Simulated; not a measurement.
# Ba6In2NF: the cost of one run

Program: an electronic-structure code. Level of theory: DFT PBE, scalar-relativistic, plane waves, PAW. These are calculated values, not measurements.

**1. Starting point**

It takes space group Fm-3m (No. 225, cubic). Conventional cell: a = 11.272 Å, b = 11.272 Å, c = 11.272 Å, α = 90.00°, β = 90.00°, γ = 90.00°. Ba (site symmetry 4mm) is surrounded by 1 N at 2.72 Å and 1 F at 2.91 Å. In (site symmetry -43m) has 12 Ba at 3.99 Å as nearest neighbours. N (site symmetry m-3m) has 6 Ba at 2.72 Å as nearest neighbours. F (site symmetry m-3m) is surrounded by 6 Ba at 2.91 Å.

As a file:

```
CELL_PARAMETERS angstrom
0.00000 5.63605 5.63605
5.63605 0.00000 5.63605
5.63605 5.63605 0.00000
ATOMIC_POSITIONS crystal
Ba 0.24170 0.75830 0.75830
Ba 0.24170 0.75830 0.24170
Ba 0.75830 0.24170 0.75830
Ba 0.75830 0.75830 0.24170
Ba 0.24170 0.24170 0.75830
Ba 0.75830 0.24170 0.24170
In 0.25000 0.25000 0.25000
In 0.75000 0.75000 0.75000
N 0.00000 0.00000 0.00000
F 0.50000 0.50000 0.50000
```

The structure comes from the Materials Project (structure only).

**2. Self-consistent density**

input.yaml

```yaml
crystal:
  lattice:
    - [0.0, 5.63605, 5.63605]
    - [5.63605, 0.0, 5.63605]
    - [5.63605, 5.63605, 0.0]
  atoms:
    - { symbol: Ba, position: [0.241696, 0.758304, 0.758304] }
    - { symbol: Ba, position: [0.241696, 0.758304, 0.241696] }
    - { symbol: Ba, position: [0.758304, 0.241696, 0.758304] }
    - { symbol: Ba, position: [0.758304, 0.758304, 0.241696] }
    - { symbol: Ba, position: [0.241696, 0.241696, 0.758304] }
    - { symbol: Ba, position: [0.758304, 0.241696, 0.241696] }
    - { symbol: In, position: [0.25, 0.25, 0.25] }
    - { symbol: In, position: [0.75, 0.75, 0.75] }
    - { symbol: "N", position: [0.0, 0.0, 0.0] }
    - { symbol: F, position: [0.5, 0.5, 0.5] }
basis:
  ecutwfc: 500
  fft_grid_basis: typed
kpoints:
  mp_grid: { grid: [4, 4, 4] }
hamiltonian:
  xc: pbe
  pseudopotentials: { kind: paw }
scf:
  occupations: { method: gaussian, width: 0.05 }
output:
  forces: true
  stress: true
  eigenvalues: true
  bader: true
  write_density: true
  volumetric_format: npy
  elf: true
```

Run with:

```console
$ dft run input.yaml --threads 2 --pin off --max-ram 4096MiB --backend cpu --events-out ev --progress --plain --runs-dir out
```

Q: Estimate wall time and peak memory on 2 threads of Arm Neoverse V1, shared host.

About 39 s, with a peak of 0.86 GiB.
